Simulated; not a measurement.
# Cl2H3O3Ta: molecular dynamics

Purpose: to follow the molecule's vibrations and see whether its bonds hold. The start is relaxed first. Runs: 150 steps of 0.25 fs at constant energy (fourth-order Milne integrator), with velocities drawn for 300 K; 150 steps of 1 fs under a Nosé-Hoover thermostat at 200 K.

Program: an electronic-structure code. Level of theory: RKS B3LYP/def2-SVP. These are calculated values, not measurements.

## 1. The starting structure

Bond lengths: Ta1–O2 2.020 Å, O2–H3 1.010 Å, Ta1–Cl4 2.470 Å, Ta1–O5 2.020 Å, O5–H6 1.010 Å, Ta1–O7 2.020 Å, O7–H8 1.010 Å, Ta1–Cl9 2.470 Å. Angles: Ta1–O2–H3 109.5°, O2–Ta1–Cl4 90.0°, O2–Ta1–O5 90.0°, O2–Ta1–O7 120.0°, O2–Ta1–Cl9 120.0°, Cl4–Ta1–O5 180.0°, Cl4–Ta1–O7 90.0°, Cl4–Ta1–Cl9 90.0°, O5–Ta1–O7 90.0°, O5–Ta1–Cl9 90.0°, O7–Ta1–Cl9 120.0°, Ta1–O5–H6 109.5°, Ta1–O7–H8 109.5°.

Structure file:

```xyz
9

Ta    0.0000    0.0000    0.0000
O     2.0200    0.0000    0.0000
H     2.3571   -0.5308    0.7903
Cl    0.0000    0.0000    2.4700
O     0.0000    0.0000   -2.0200
H    -0.6343   -0.7100   -2.3571
O    -1.0100    1.7493    0.0000
H    -1.4859    1.8638    0.8834
Cl   -1.2350   -2.1390    0.0000
```

## 2. Preparing the start

Contents of input.yaml:

```yaml
crystal:
  periodic: [false, false, false]
  atoms:
    - { symbol: Ta, position_ang: [0.0, 0.0, 0.0] }
    - { symbol: O, position_ang: [2.02, 0.0, 0.0] }
    - { symbol: H, position_ang: [2.3571, -0.5308, 0.7903] }
    - { symbol: Cl, position_ang: [0.0, 0.0, 2.47] }
    - { symbol: O, position_ang: [0.0, 0.0, -2.02] }
    - { symbol: H, position_ang: [-0.6343, -0.71, -2.3571] }
    - { symbol: O, position_ang: [-1.01, 1.7493, 0.0] }
    - { symbol: H, position_ang: [-1.4859, 1.8638, 0.8834] }
    - { symbol: Cl, position_ang: [-1.235, -2.139, 0.0] }
basis:
  gaussian: { orbitals: def2-SVP }
hamiltonian:
  xc: b3lyp
relax:
  f_tol: 0.02
  max_steps: 40
output:
  orbitals: {}
```

On the command line:

```
dft run input.yaml --threads 2 --pin off --max-ram 3072MiB --backend cpu --events-out ev --progress --plain --runs-dir out
```

The program printed (excerpt; [...] marks lines left out):

```text
Warning: RAYON_NUM_THREADS=2 ignored (pool sized by the plan → 2); use --threads N
[...]
Functional definition: B3LYP
[...]
1278 factors; integrals over basis functions are off by at most 2.5e-4 eV
[...]
mean field -32782.24094393 eV, -1204.7251340885 hartree, gradient 1.2e-5 eV, S^2 0.000000; 0 other end points of the search recorded, 0 dependent functions left out
[...]
reference -32782.24125740 eV, -1204.7251456081 hartree; 37, 37 occupied and 88, 88 virtual orbitals, 1278 factors
relax step   1: F+E_penalty+E_count = -32782.24094393 eV  Δ(F+E_penalty+E_count) = +0.000e0 eV  max|allowed force component| = 2.303e0 eV/Å  Δτ_max = 0.0000 Å  (33 SCF iters, accepted)
[...]
relax step   4: F+E_penalty+E_count = -32783.31514760 eV  Δ(F+E_penalty+E_count) = -1.560e-1 eV  max|allowed force component| = 7.763e-1 eV/Å  Δτ_max = 0.2000 Å  (37 SCF iters, accepted)
[...]
relax step   7: F+E_penalty+E_count = -32783.37620434 eV  Δ(F+E_penalty+E_count) = -1.562e-2 eV  max|allowed force component| = 7.040e-1 eV/Å  Δτ_max = 0.0597 Å  (34 SCF iters, accepted)
[...]
relax step  10: F+E_penalty+E_count = -32783.39702393 eV  Δ(F+E_penalty+E_count) = -2.340e-3 eV  max|allowed force component| = 3.296e-1 eV/Å  Δτ_max = 0.1406 Å  (34 SCF iters, accepted)
[...]
relax step  13: F+E_penalty+E_count = -32783.35249438 eV  Δ(F+E_penalty+E_count) = +4.628e-2 eV  max|allowed force component| = 1.752e0 eV/Å  Δτ_max = 0.1990 Å  (33 SCF iters, rejected (line search))
[...]
relax step  14: F+E_penalty+E_count = -32783.39877988 eV  Δ(F+E_penalty+E_count) = -3.343e-6 eV  max|allowed force component| = 1.035e-2 eV/Å  Δτ_max = 0.0153 Å  (34 SCF iters, accepted)
1278 factors; integrals over basis functions are off by at most 4.2e-4 eV
[...]
mean field -32783.39877988 eV, -1204.7676837749 hartree, gradient 1.4e-5 eV, S^2 0.000000; 1 other end points of the search recorded, 0 dependent functions left out
[...]
reference -32783.39908993 eV, -1204.7676951691 hartree; 37, 37 occupied and 88, 88 virtual orbitals, 1278 factors
Total energy: -32783.39908993 eV, -1204.7676951691 hartree
Atom 0 at    -0.129651    -0.197282     0.012703 Å, force     0.001610     0.008349    -0.000561 eV/Å
Atom 1 at     1.778746    -0.264328    -0.020869 Å, force    -0.008866    -0.003322    -0.003804 eV/Å
Atom 2 at     2.316088    -0.146937     0.775266 Å, force     0.001185     0.003474     0.000786 eV/Å
Atom 3 at     0.107339     0.076502     2.408706 Å, force    -0.001545    -0.007099     0.008139 eV/Å
Atom 4 at    -0.216207    -0.241500    -1.856478 Å, force     0.000492     0.001185     0.001768 eV/Å
Atom 5 at    -0.229629    -0.205518    -2.816383 Å, force     0.001382     0.002554    -0.006071 eV/Å
Atom 6 at    -1.095818     1.449412     0.070157 Å, force     0.001182    -0.010352    -0.008971 eV/Å
Atom 7 at    -1.210529     1.954841     0.887274 Å, force     0.002695     0.002578     0.002026 eV/Å
Atom 8 at    -1.308439    -2.191891     0.306224 Å, force     0.001864     0.002633     0.006687 eV/Å
Dipole moment:     0.175377     0.318268    -0.438916 e Å
```

Run time: 79 s. Hardware: 2 threads of Arm Neoverse V1, shared host; peak memory 0.33 GiB.

Relaxation path:

```csv
step,energy from step 1 (eV),largest force component (eV/Å)
1,0.0000,2.3031
2,-0.6886,1.6438
3,-0.9182,1.5498
4,-1.0742,0.7763
5,-1.1177,0.5787
6,-1.1196,1.1074
7,-1.1353,0.7040
8,-1.1391,0.4041
9,-1.1537,0.0441
10,-1.1561,0.3296
11,-1.1575,0.0689
12,-1.1578,0.0098
13x,-1.1116,1.7523
14,-1.1578,0.0104
```

Step 1 is the start. 1 step was tried and not accepted (13; marked x where the table lists them).

After: Bond lengths: Ta1–O2 1.910 Å, O2–H3 0.968 Å, Ta1–Cl4 2.423 Å, Ta1–O5 1.872 Å, O5–H6 0.961 Å, Ta1–O7 1.910 Å, O7–H8 0.968 Å, Ta1–Cl9 2.335 Å. Angles: Ta1–O2–H3 122.4°, O2–Ta1–Cl4 85.6°, O2–Ta1–O5 91.6°, O2–Ta1–O7 122.4°, O2–Ta1–Cl9 118.5°, Cl4–Ta1–O5 174.1°, Cl4–Ta1–O7 85.5°, Cl4–Ta1–Cl9 91.2°, O5–Ta1–O7 91.5°, O5–Ta1–Cl9 94.7°, O7–Ta1–Cl9 118.5°, Ta1–O5–H6 176.0°, Ta1–O7–H8 122.4°.

## 3. Run 1

150 steps of 0.25 fs at constant energy (fourth-order milne integrator), with velocities drawn for 300 K, from the relaxed start. H is given a mass of 10 u.

Contents of input.yaml:

```yaml
crystal:
  periodic: [false, false, false]
  atoms:
    - { symbol: Ta, position_ang: [-0.129651, -0.197282, 0.012703] }
    - { symbol: O, position_ang: [1.778746, -0.264328, -0.020869] }
    - { symbol: H, position_ang: [2.316088, -0.146937, 0.775266] }
    - { symbol: Cl, position_ang: [0.107339, 0.076502, 2.408706] }
    - { symbol: O, position_ang: [-0.216207, -0.2415, -1.856478] }
    - { symbol: H, position_ang: [-0.229629, -0.205518, -2.816383] }
    - { symbol: O, position_ang: [-1.095818, 1.449412, 0.070157] }
    - { symbol: H, position_ang: [-1.210529, 1.954841, 0.887274] }
    - { symbol: Cl, position_ang: [-1.308439, -2.191891, 0.306224] }
basis:
  gaussian: { orbitals: def2-SVP }
hamiltonian:
  xc: b3lyp
md:
  timestep: 0.25
  n_steps: 150
  ensemble: nve_milne
  temperature: 300.0
  initial_velocities: maxwell_boltzmann
  seed: 556672
  masses: [{ species: H, mass: 10.0 }]
```

On the command line:

```
dft run input.yaml --threads 2 --pin off --max-ram 3072MiB --backend cpu --events-out ev --progress --plain --runs-dir out
```

The program printed (excerpt; [...] marks lines left out):

```text
Warning: RAYON_NUM_THREADS=2 ignored (pool sized by the plan → 2); use --threads N
[...]
[... 1 set-up line as earlier in the session ...]
[...]
1280 factors; integrals over basis functions are off by at most 3.0e-4 eV
[...]
mean field -32783.39879231 eV, -1204.7676842314 hartree, gradient 1.2e-5 eV, S^2 0.000000; 0 other end points of the search recorded, 0 dependent functions left out
[...]
reference -32783.39910302 eV, -1204.7676956500 hartree; 37, 37 occupied and 88, 88 virtual orbitals, 1280 factors
md step     0: t =     0.00 fs  T =   300.0 K  F+E_penalty+E_count = -32783.39879231 eV  E_kin = 0.271446 eV  conserved = -32783.12734631 eV  (32 SCF iters)
[...]
md step    19: t =     4.75 fs  T =   264.2 K  F+E_penalty+E_count = -32783.36639072 eV  E_kin = 0.239044 eV  conserved = -32783.12734634 eV  (35 SCF iters)
[...]
md step    38: t =     9.50 fs  T =   248.9 K  F+E_penalty+E_count = -32783.35251282 eV  E_kin = 0.225167 eV  conserved = -32783.12734618 eV  (35 SCF iters)
[...]
md step    57: t =    14.25 fs  T =   196.9 K  F+E_penalty+E_count = -32783.30549769 eV  E_kin = 0.178151 eV  conserved = -32783.12734620 eV  (35 SCF iters)
[...]
md step    74: t =    18.50 fs  T =   169.3 K  F+E_penalty+E_count = -32783.28057144 eV  E_kin = 0.153225 eV  conserved = -32783.12734633 eV  (31 SCF iters)
md step    75: t =    18.75 fs  T =   169.1 K  F+E_penalty+E_count = -32783.28034089 eV  E_kin = 0.152995 eV  conserved = -32783.12734638 eV  (27 SCF iters)
```

## 4. More of the same log: dynamics from the start

The log, continued (excerpt; [...] marks lines left out):

```text
md step    76: t =    19.00 fs  T =   168.8 K  F+E_penalty+E_count = -32783.28010324 eV  E_kin = 0.152757 eV  conserved = -32783.12734632 eV  (27 SCF iters)
[...]
md step    94: t =    23.50 fs  T =   137.0 K  F+E_penalty+E_count = -32783.25135025 eV  E_kin = 0.124004 eV  conserved = -32783.12734609 eV  (27 SCF iters)
[...]
md step   112: t =    28.00 fs  T =    95.9 K  F+E_penalty+E_count = -32783.21408283 eV  E_kin = 0.086737 eV  conserved = -32783.12734631 eV  (36 SCF iters)
[...]
md step   130: t =    32.50 fs  T =    89.9 K  F+E_penalty+E_count = -32783.20865292 eV  E_kin = 0.081307 eV  conserved = -32783.12734633 eV  (36 SCF iters)
[...]
md step   148: t =    37.00 fs  T =    64.9 K  F+E_penalty+E_count = -32783.18602784 eV  E_kin = 0.058682 eV  conserved = -32783.12734623 eV  (27 SCF iters)
[...]
Total energy: -32783.18588923 eV, -1204.7598601877 hartree
Atom 0 at    -0.131758    -0.195954    -0.034178 Å, force     0.339973     0.575540     1.589329 eV/Å
Atom 1 at     1.778063    -0.094032     0.103505 Å, force    -0.400583    -0.350405    -0.813034 eV/Å
Atom 2 at     2.225863    -0.343595     0.921673 Å, force     0.048724     0.207383     0.201623 eV/Å
Atom 3 at     0.160976     0.022260     2.453888 Å, force    -0.334082     0.077689    -0.494141 eV/Å
Atom 4 at    -0.176045    -0.321692    -1.897901 Å, force    -0.090710     0.547409    -0.992709 eV/Å
Atom 5 at    -0.243693    -0.061279    -2.841274 Å, force     0.085616    -0.348574     0.847824 eV/Å
Atom 6 at    -1.149664     1.441666     0.056525 Å, force     0.441041    -0.979894    -0.709866 eV/Å
Atom 7 at    -1.231172     1.868825     0.908714 Å, force    -0.058311     0.380564     0.595007 eV/Å
Atom 8 at    -1.309598    -2.142546     0.428726 Å, force    -0.031668    -0.109712    -0.224032 eV/Å
Dipole moment:     0.091147     0.193561    -0.645889 e Å
```

It took 14 min on 2 threads of Arm Neoverse V1, shared host; peak memory 0.33 GiB.

## 5. What the atoms did

One step in 11; energies are changes from step 0:

```
time (fs)  T (K)  potential energy change (meV/atom)  total energy change (meV/atom)
      0.0    300                                 0.0                            0.00
      2.8    283                                 1.7                            0.00
      5.5    259                                 4.1                            0.00
      8.2    252                                 4.8                            0.00
     11.0    239                                 6.2                            0.00
     13.8    204                                 9.7                            0.00
     16.5    175                                12.6                            0.00
     19.2    169                                13.2                            0.00
     22.0    155                                14.6                            0.00
     24.8    121                                18.0                            0.00
     27.5     97                                20.4                            0.00
     30.2     95                                20.6                            0.00
     33.0     87                                21.4                            0.00
     35.8     70                                23.2                            0.00
     37.5     64                                23.7                            0.00
```

time (fs), T (K) and a bar:
```
      0.0        300 ##############################
      1.8        293 #############################
      3.2        278 ###########################
      5.0        262 #########################
      6.5        255 ########################
      8.2        252 ########################
      9.8        248 #######################
     11.5        234 ######################
     13.0        214 ###################
     14.8        191 ################
     16.2        177 ##############
     18.0        170 #############
     19.5        168 #############
     21.2        161 ############
     22.8        147 ##########
     24.5        124 ########
     26.0        107 #####
     27.8         96 ####
     29.2         95 ####
     31.0         94 ####
     32.5         90 ###
     34.2         79 ##
     35.8         70 #
     37.5         64
```

## 6. Positions and forces

Positions (Å) and forces (eV/Å):

```xyz
9
time_fs=4.8 T=264 dE=0.0324
Ta   -0.132   -0.196    0.005    0.150   -0.425   -0.075
O     1.766   -0.234    0.003    0.564   -0.049    0.308
H     2.321   -0.182    0.807   -0.340    0.024   -0.426
Cl    0.119    0.069    2.421   -0.082    0.001   -0.142
O    -0.212   -0.261   -1.876    0.044    0.000    1.271
H    -0.232   -0.183   -2.816   -0.018    0.058   -0.966
O    -1.090    1.431    0.065   -0.373    0.811    0.653
H    -1.214    1.943    0.895    0.100   -0.356   -0.625
Cl   -1.307   -2.183    0.323   -0.045   -0.063    0.002
9
time_fs=9.5 T=249 dE=0.0463
Ta   -0.134   -0.195   -0.003    0.359   -0.603    0.273
O     1.761   -0.203    0.030    0.571   -0.146    0.073
H     2.319   -0.216    0.830   -0.317    0.101   -0.322
Cl    0.129    0.062    2.433   -0.159    0.005   -0.253
O    -0.208   -0.280   -1.881    0.029    0.149    0.255
H    -0.235   -0.159   -2.833    0.003   -0.038   -0.042
O    -1.089    1.423    0.068   -0.443    0.728    0.234
H    -1.217    1.924    0.892    0.041   -0.077   -0.211
Cl   -1.306   -2.175    0.339   -0.083   -0.119   -0.007
9
time_fs=14.0 T=200 dE=0.0903
Ta   -0.135   -0.194   -0.010    0.573   -0.495    0.712
O     1.762   -0.177    0.057    0.106   -0.189   -0.537
H     2.312   -0.247    0.846   -0.021    0.123    0.154
Cl    0.139    0.056    2.443   -0.229    0.006   -0.346
O    -0.203   -0.297   -1.882   -0.010    0.377   -0.937
H    -0.237   -0.137   -2.850    0.042   -0.222    0.990
O    -1.094    1.424    0.073   -0.257    0.053   -0.728
H    -1.218    1.906    0.885   -0.101    0.495    0.717
Cl   -1.305   -2.167    0.354   -0.103   -0.147   -0.025
9
time_fs=18.8 T=169 dE=0.1185
Ta   -0.136   -0.194   -0.017    0.725   -0.317    0.804
O     1.765   -0.151    0.078   -0.153   -0.218   -0.769
H     2.303   -0.276    0.866    0.038    0.130    0.271
Cl    0.147    0.049    2.451   -0.293    0.012   -0.439
O    -0.198   -0.309   -1.894    0.002    0.393   -0.446
H    -0.239   -0.118   -2.849    0.039   -0.204    0.663
O    -1.102    1.426    0.070   -0.165   -0.105   -0.702
H    -1.221    1.895    0.891   -0.086    0.462    0.671
Cl   -1.305   -2.161    0.370   -0.106   -0.154   -0.055
9
time_fs=23.5 T=137 dE=0.1474
Ta   -0.136   -0.195   -0.023    0.737   -0.141    0.662
O     1.767   -0.128    0.090    0.075   -0.352   -0.333
H     2.295   -0.303    0.890   -0.297    0.249   -0.229
Cl    0.154    0.042    2.456   -0.337    0.027   -0.509
O    -0.193   -0.317   -1.910    0.063    0.153    1.130
H    -0.240   -0.104   -2.836   -0.017    0.057   -0.601
O    -1.113    1.427    0.058   -0.196    0.303    0.367
H    -1.226    1.894    0.910    0.069   -0.145   -0.396
Cl   -1.305   -2.155    0.386   -0.098   -0.150   -0.090
9
time_fs=28.0 T=96 dE=0.1847
Ta   -0.136   -0.195   -0.028    0.643    0.113    0.809
O     1.770   -0.111    0.096    0.204   -0.486   -0.035
H     2.281   -0.323    0.910   -0.491    0.369   -0.564
Cl    0.158    0.035    2.459   -0.356    0.043   -0.534
O    -0.188   -0.322   -1.914    0.059    0.134    1.185
H    -0.241   -0.089   -2.833   -0.023    0.081   -0.685
O    -1.125    1.432    0.051   -0.075    0.272    0.801
H    -1.229    1.891    0.922    0.121   -0.382   -0.848
Cl   -1.306   -2.150    0.401   -0.083   -0.144   -0.128
9
time_fs=32.8 T=89 dE=0.1912
Ta   -0.134   -0.196   -0.032    0.503    0.426    1.304
O     1.774   -0.100    0.102   -0.058   -0.474   -0.310
H     2.256   -0.337    0.919   -0.298    0.340   -0.316
Cl    0.161    0.029    2.458   -0.354    0.058   -0.524
O    -0.182   -0.325   -1.904   -0.041    0.449   -0.390
H    -0.243   -0.073   -2.842    0.054   -0.238    0.500
O    -1.139    1.439    0.053    0.216   -0.372    0.158
H    -1.231    1.880    0.918    0.039   -0.057   -0.248
Cl   -1.308   -2.146    0.415   -0.060   -0.132   -0.173
9
time_fs=37.5 T=64 dE=0.2132
Ta   -0.132   -0.196   -0.034    0.340    0.576    1.589
O     1.778   -0.094    0.103   -0.401   -0.350   -0.813
H     2.226   -0.344    0.922    0.049    0.207    0.202
Cl    0.161    0.022    2.454   -0.334    0.078   -0.494
O    -0.176   -0.322   -1.898   -0.091    0.547   -0.993
H    -0.244   -0.061   -2.841    0.086   -0.349    0.848
O    -1.150    1.442    0.057    0.441   -0.980   -0.710
H    -1.231    1.869    0.909   -0.058    0.381    0.595
Cl   -1.310   -2.143    0.429   -0.032   -0.110   -0.224
```

On run 1: The temperature starts at 300 K and averages 110 K in the second half, where it still falls, from 169 to 64 K. The total energy strays from its start by at most 0.00 meV/atom, under 0.1 % of the mean kinetic energy, so a step of 0.25 fs is short enough over this time. The bonding pattern survives the run.

## 7. Run 2

150 steps of 1 fs under a Nosé-Hoover thermostat at 200 K, starting from the last frame of an earlier run, with new velocities.

Contents of input.yaml:

```yaml
crystal:
  periodic: [false, false, false]
  atoms:
    - { symbol: Ta, position_ang: [-0.131758, -0.195954, -0.034178] }
    - { symbol: O, position_ang: [1.778063, -0.094032, 0.103505] }
    - { symbol: H, position_ang: [2.225863, -0.343595, 0.921673] }
    - { symbol: Cl, position_ang: [0.160976, 0.02226, 2.453888] }
    - { symbol: O, position_ang: [-0.176045, -0.321692, -1.897901] }
    - { symbol: H, position_ang: [-0.243693, -0.061279, -2.841274] }
    - { symbol: O, position_ang: [-1.149664, 1.441666, 0.056525] }
    - { symbol: H, position_ang: [-1.231172, 1.868825, 0.908714] }
    - { symbol: Cl, position_ang: [-1.309598, -2.142546, 0.428726] }
basis:
  gaussian: { orbitals: def2-SVP }
hamiltonian:
  xc: b3lyp
md:
  timestep: 1.0
  n_steps: 150
  ensemble: nvt_nose_hoover
  temperature: 200.0
  initial_velocities: maxwell_boltzmann
  seed: 75433
  nose_hoover: { tau: 20.0, chain_length: 1 }
```

On the command line:

```
dft run input.yaml --threads 2 --pin off --max-ram 3072MiB --backend cpu --events-out ev --progress --plain --runs-dir out
```

The program printed (excerpt; [...] marks lines left out):

```text
Warning: RAYON_NUM_THREADS=2 ignored (pool sized by the plan → 2); use --threads N
[...]
[... 1 set-up line as earlier in the session ...]
[...]
1276 factors; integrals over basis functions are off by at most 4.2e-4 eV
[...]
mean field -32783.18557838 eV, -1204.7598487642 hartree, gradient 6.2e-5 eV, S^2 0.000000; 0 other end points of the search recorded, 0 dependent functions left out
[...]
reference -32783.18588922 eV, -1204.7598601873 hartree; 37, 37 occupied and 88, 88 virtual orbitals, 1276 factors
md step     0: t =     0.00 fs  T =   200.0 K  F+E_penalty+E_count = -32783.18557838 eV  E_kin = 0.180964 eV  conserved = -32783.00461438 eV  (30 SCF iters)
[...]
md step    19: t =    19.00 fs  T =   266.1 K  F+E_penalty+E_count = -32783.26730747 eV  E_kin = 0.240742 eV  conserved = -32783.00135502 eV  (34 SCF iters)
[...]
md step    38: t =    38.00 fs  T =   158.7 K  F+E_penalty+E_count = -32783.26522647 eV  E_kin = 0.143640 eV  conserved = -32783.00588067 eV  (34 SCF iters)
[...]
md step    57: t =    57.00 fs  T =   146.9 K  F+E_penalty+E_count = -32783.26971062 eV  E_kin = 0.132928 eV  conserved = -32783.00316675 eV  (35 SCF iters)
[...]
md step    74: t =    74.00 fs  T =   108.3 K  F+E_penalty+E_count = -32783.20142401 eV  E_kin = 0.097980 eV  conserved = -32783.00228945 eV  (35 SCF iters)
md step    75: t =    75.00 fs  T =   127.6 K  F+E_penalty+E_count = -32783.21584686 eV  E_kin = 0.115430 eV  conserved = -32783.00306510 eV  (33 SCF iters)
```

## 8. The output, continued: dynamics from the last frame of an earlier run

Output, continued (excerpt; [...] marks lines left out):

```text
md step    76: t =    76.00 fs  T =   159.4 K  F+E_penalty+E_count = -32783.24262421 eV  E_kin = 0.144190 eV  conserved = -32783.00593665 eV  (35 SCF iters)
[...]
md step    94: t =    94.00 fs  T =   243.4 K  F+E_penalty+E_count = -32783.18933180 eV  E_kin = 0.220265 eV  conserved = -32783.00441384 eV  (34 SCF iters)
[...]
md step   112: t =   112.00 fs  T =   265.2 K  F+E_penalty+E_count = -32783.13475548 eV  E_kin = 0.239979 eV  conserved = -32782.99847657 eV  (35 SCF iters)
[...]
md step   130: t =   130.00 fs  T =   205.8 K  F+E_penalty+E_count = -32783.14882712 eV  E_kin = 0.186207 eV  conserved = -32783.00407558 eV  (35 SCF iters)
[...]
md step   148: t =   148.00 fs  T =   228.6 K  F+E_penalty+E_count = -32783.22725122 eV  E_kin = 0.206861 eV  conserved = -32783.00386376 eV  (35 SCF iters)
[...]
Total energy: -32783.24270201 eV, -1204.7619480189 hartree
Atom 0 at    -0.154159    -0.214474     0.014977 Å, force     0.090391     0.141002    -0.065176 eV/Å
Atom 1 at     1.753795    -0.343172     0.077072 Å, force     0.055358    -0.288278    -0.307080 eV/Å
Atom 2 at     2.257513    -0.332665     0.908943 Å, force    -0.217455     0.108488    -0.201596 eV/Å
Atom 3 at     0.255441     0.261597     2.376878 Å, force    -0.345109    -0.193790     0.074023 eV/Å
Atom 4 at    -0.117757    -0.099375    -1.867389 Å, force     0.547688    -0.019879    -1.078448 eV/Å
Atom 5 at     0.196768     0.064332    -2.799105 Å, force    -0.511363    -0.224294     1.581890 eV/Å
Atom 6 at    -1.131534     1.434127     0.091038 Å, force     0.008051    -0.616224    -0.476635 eV/Å
Atom 7 at    -1.140801     2.015334     0.851691 Å, force    -0.022701     0.268163     0.465369 eV/Å
Atom 8 at    -1.329254    -2.279892     0.238199 Å, force     0.395139     0.824813     0.007653 eV/Å
Dipole moment:     0.252234     0.307998    -0.439191 e Å
```

Run time: 13 min. Hardware: 2 threads of Arm Neoverse V1, shared host; peak memory 0.33 GiB.

(Part 1 of 2 ends here.)
